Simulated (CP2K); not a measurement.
**BCl2F (SMILES FB(Cl)Cl): PBE/6-311+G(d,p)**

Aim: the vertical ionisation energy of BCl2F at PBE/6-311+G**, from 2 runs. 

The results are computed with CP2K 2026.2.

2 further runs of the same task are left out: 1 that didn't finish, 1 set aside as unsound or not needed.

### 1 The structure to begin with

BCl2F has 4 atoms, charge 0, and is taken as a singlet. As SMILES, `FB(Cl)Cl`. Geometry: relaxed at PBE0-D4/def2-TZVP.

Bond lengths: F1–B2 1.310 Å, B2–Cl3 1.739 Å, B2–Cl4 1.739 Å. Angles: F1–B2–Cl3 119.3°, F1–B2–Cl4 119.3°, Cl3–B2–Cl4 121.5°.

### 2 The energy at PBE/6-311+G(d,p)

molecule.xyz

```xyz
4

F      0.114370    -1.165320    -0.781190
B      0.007910    -0.080610    -0.054040
Cl    -1.549540     0.373780     0.571420
Cl     1.427260     0.872140     0.263810
```

gas.inp

```
&GLOBAL
  PROJECT gas
  RUN_TYPE ENERGY
  PRINT_LEVEL MEDIUM
&END GLOBAL

&FORCE_EVAL
  METHOD QS
  &DFT
    BASIS_SET_FILE_NAME ./6_311pgss.basis
    POTENTIAL_FILE_NAME POTENTIAL
    &QS
      METHOD GAPW
      EPS_DEFAULT 1.0E-10
    &END QS
    &MGRID
      CUTOFF 280
      REL_CUTOFF 50
      NGRIDS 4
    &END MGRID
    &POISSON
      PERIODIC NONE
      POISSON_SOLVER MULTIPOLE
    &END POISSON
    &SCF
      SCF_GUESS ATOMIC
      EPS_SCF 1.0E-07
      MAX_SCF 150
      ADDED_MOS 3
      &DIAGONALIZATION
        ALGORITHM STANDARD
      &END DIAGONALIZATION
      &MIXING
        METHOD BROYDEN_MIXING
        ALPHA 0.2
        NBUFFER 8
      &END MIXING
    &END SCF
    &XC
      &XC_FUNCTIONAL
        &GGA_X_PBE
        &END GGA_X_PBE
        &GGA_C_PBE
        &END GGA_C_PBE
      &END XC_FUNCTIONAL
    &END XC
    &PRINT
      &MOMENTS
        PERIODIC F
        REFERENCE COM
        MAX_MOMENT 1
      &END MOMENTS
      &MO ON
        ENERGIES T
        OCCUPATION_NUMBERS T
        NDIGITS 6
        &EACH
          QS_SCF 0
        &END EACH
        ADD_LAST NUMERIC
      &END MO
      &LOWDIN ON
      &END LOWDIN
      &HIRSHFELD OFF
      &END HIRSHFELD
    &END PRINT
  &END DFT
  &SUBSYS
    &CELL
      ABC 11.6 10.6 10
      PERIODIC NONE
    &END CELL
    &TOPOLOGY
      COORD_FILE_NAME molecule.xyz
      COORD_FILE_FORMAT XYZ
      &CENTER_COORDINATES
      &END CENTER_COORDINATES
    &END TOPOLOGY
    &KIND F
      BASIS_SET 6-311pGss
      POTENTIAL ALL
      LEBEDEV_GRID 194
      RADIAL_GRID 100
    &END KIND
    &KIND B
      BASIS_SET 6-311pGss
      POTENTIAL ALL
      LEBEDEV_GRID 194
      RADIAL_GRID 100
    &END KIND
    &KIND Cl
      BASIS_SET 6-311pGss
      POTENTIAL ALL
      LEBEDEV_GRID 194
      RADIAL_GRID 100
    &END KIND
  &END SUBSYS
&END FORCE_EVAL
```

Command:

```sh
OMP_NUM_THREADS=1 cp2k.psmp -i gas.inp -o gas.out
```

The log of the run:

```text
CP2K| version string:                                       CP2K version 2026.2
[...]
 GLOBAL| Method name                                                        CP2K
[...]
 GLOBAL| Run type                                                         ENERGY
[...]
 DFT| Spin restricted Kohn-Sham (RKS) calculation                            RKS
 DFT| Multiplicity                                                             1
[...]
 DFT| Charge                                                                   0
[...]
 FUNCTIONAL| GGA_X_PBE:
[...]
 FUNCTIONAL| GGA_C_PBE:
[...]
 QS| Method:                                                                GAPW
[...]
 QS| Density cutoff [a.u.]:                                                140.0
[...]
 QS| Relative density cutoff [a.u.]:                                        25.0
[...]
                             - Atoms:                                          4
[...]
                             - Spherical basis functions:                    104
[...]
 Number of electrons:                                                         48
[...]
     1 NoMix/Diag. 0.20E+00    1.0     0.39577264     -1045.2695683247 -1.05E+03
[...]
    37 Broy./Diag. 0.20E+00    1.1     0.00000009     -1044.7864806447  9.31E-07
  *** SCF run converged in    37 steps ***
[...]
  Overlap energy of the core charge distribution:               0.00000822093089
  Self energy of the core charge distribution:               -518.50058028702358
  Core Hamiltonian energy:                                   -542.17657665540196
  Hartree energy:                                              85.14665618273436
  Exchange-correlation energy:                                -14.33709324954752
[...]
                     Mulliken Population Analysis
 #  Atom  Element  Kind  Atomic population                           Net charge
       1     F        1          8.824608                              0.175392
       2     B        2          5.221075                             -0.221075
       3     Cl       3         16.977087                              0.022913
       4     Cl       3         16.977229                              0.022771
 # Total charge                             48.000000                 -0.000000
[...]
  Dipole moment [Debye]
    X= -0.1978420E-01 Y=  0.1853133E+00 Z=  0.1235150E+00  Total=      0.2235808
 ENERGY| Total FORCE_EVAL ( QS ) energy [hartree]          -1044.786480644713947
[...]
```

It took 40 s on 1 thread of Arm Neoverse V2, shared host; peak memory 1.1 GiB.

### 3 The doublet cation

calc.inp

```
&global
 project calc
 run_type ENERGY
 print_level MEDIUM
&end

&force_eval
 method QUICKSTEP
 &dft
  basis_set_file_name ./6_311pgss.basis
  potential_file_name POTENTIAL
  charge 1
  multiplicity 2
  lsd T
  &qs
   method GAPW
   eps_default 1.0E-10
  &end
  &mgrid
   cutoff 280
   rel_cutoff 50
   ngrids 4
  &end
  &poisson
   periodic NONE
   poisson_solver MULTIPOLE
  &end
  &scf
   scf_guess ATOMIC
   eps_scf 1.0E-06
   max_scf 40
   &ot ON
    minimizer CG
    preconditioner FULL_SINGLE_INVERSE
    linesearch 3PNT
   &end
   &outer_scf
    eps_scf 1.0E-06
    max_scf 10
   &end
  &end
  &xc
   &xc_functional
    &gga_x_pbe
    &end
    &gga_c_pbe
    &end
   &end
  &end
  &print
   &moments
    periodic F
    reference COM
    max_moment 1
   &end
   &mo_cubes
    nlumo 1
    nhomo -1
    write_cube F
   &end
   &lowdin ON
   &end
   &hirshfeld OFF
   &end
   &mo_molden ON
    ndigits 8
    nlumo 1
   &end
  &end
 &end
 &subsys
  &cell
   abc [angstrom] 11.6 10.6 10
   periodic NONE
  &end
  &coord
   UNIT bohr
   F      0.2161280    -2.2021356    -1.4762352
   B      0.0149477    -0.1523308    -0.1021208
   Cl    -2.9282062     0.7063418     1.0798273
   Cl     2.6971305     1.6481057     0.4985286
  &end
  &topology
   &center_coordinates
   &end
  &end
  &kind F
   basis_set 6-311pGss
   potential ALL
   lebedev_grid 194
   radial_grid 100
  &end
  &kind B
   basis_set 6-311pGss
   potential ALL
   lebedev_grid 194
   radial_grid 100
  &end
  &kind Cl
   basis_set 6-311pGss
   potential ALL
   lebedev_grid 194
   radial_grid 100
  &end
 &end
&end
```

Command:

```sh
OMP_NUM_THREADS=1 cp2k.psmp calc.inp > calc.out
```

The log of the run:

```text
CP2K| version string:                                       CP2K version 2026.2
[...]
 GLOBAL| Method name                                                        CP2K
[...]
 GLOBAL| Run type                                                         ENERGY
[...]
 DFT| Spin unrestricted (spin-polarized) Kohn-Sham calculation               UKS
 DFT| Multiplicity                                                             2
[...]
 DFT| Charge                                                                   1
[...]
 FUNCTIONAL| GGA_X_PBE:
[...]
 FUNCTIONAL| GGA_C_PBE:
[...]
 QS| Method:                                                                GAPW
[...]
 QS| Density cutoff [a.u.]:                                                140.0
[...]
 QS| Relative density cutoff [a.u.]:                                        25.0
[...]
                             - Atoms:                                          4
[...]
                             - Spherical basis functions:                    104
[...]
 Number of electrons:                                                         24
[...]
     1 OT CG       0.64E-01    1.8     0.41740251     -1015.1147020960 -1.02E+03
[...]
    24 OT CG       0.20E-02    1.9     0.00000096     -1044.3649288066 -1.48E-11
  *** SCF run converged in    24 steps ***
[...]
  Overlap energy of the core charge distribution:               0.00000822093195
  Self energy of the core charge distribution:               -518.50058028702358
  Core Hamiltonian energy:                                   -542.52969935789861
  Hartree energy:                                              85.60291657496509
  Exchange-correlation energy:                                -13.98849949827008
[...]
                     Mulliken Population Analysis
 #  Atom  Element  Kind  Atomic population (alpha,beta) Net charge  Spin moment
       1     F        1         4.395103     4.324616     0.280282     0.070487
       2     B        2         2.575775     2.643105    -0.218881    -0.067330
       3     Cl       3         8.514589     8.016034     0.469377     0.498556
       4     Cl       3         8.514532     8.016245     0.469222     0.498287
 # Total charge and spin       24.000000    23.000000     1.000000     1.000000
[...]
  Dipole moment [Debye]
    X= -0.1172755E+00 Y=  0.1183280E+01 Z=  0.7938825E+00  Total=      1.4297391
[...]
 HOMO - LUMO gap [eV] :    0.519953
 ENERGY| Total FORCE_EVAL ( QS ) energy [hartree]          -1044.364928806634907
[...]
```

It took 21 min on 1 thread of Arm Neoverse V2, shared host; peak memory 0.82 GiB.

### 4 Summary of results

Level: PBE/6-311+G**.

| quantity | value |
| --- | --- |
| singlet BCl2F: total energy | -1044.78648 Eh |
| singlet BCl2F: dipole moment | 0.22 D |
| singlet BCl2F: HOMO energy | -8.01 eV |
| singlet BCl2F: LUMO energy | -2.07 eV |
| singlet BCl2F: HOMO–LUMO gap | 5.95 eV |
| doublet cation: total energy | -1044.36493 Eh |
| doublet cation: HOMO energy (highest over α and β) | -15.46 eV |
| doublet cation: LUMO energy (lowest over α and β) | -14.94 eV |
| doublet cation: ⟨S²⟩ | 0.752 |
| vertical ionisation energy (to the doublet cation) | 11.471 eV |

In words: The vertical ionisation energy comes to 11.47 eV (265 kcal/mol). The negative HOMO energy of the first species, 8.01 eV, lies 3.46 eV below that difference.
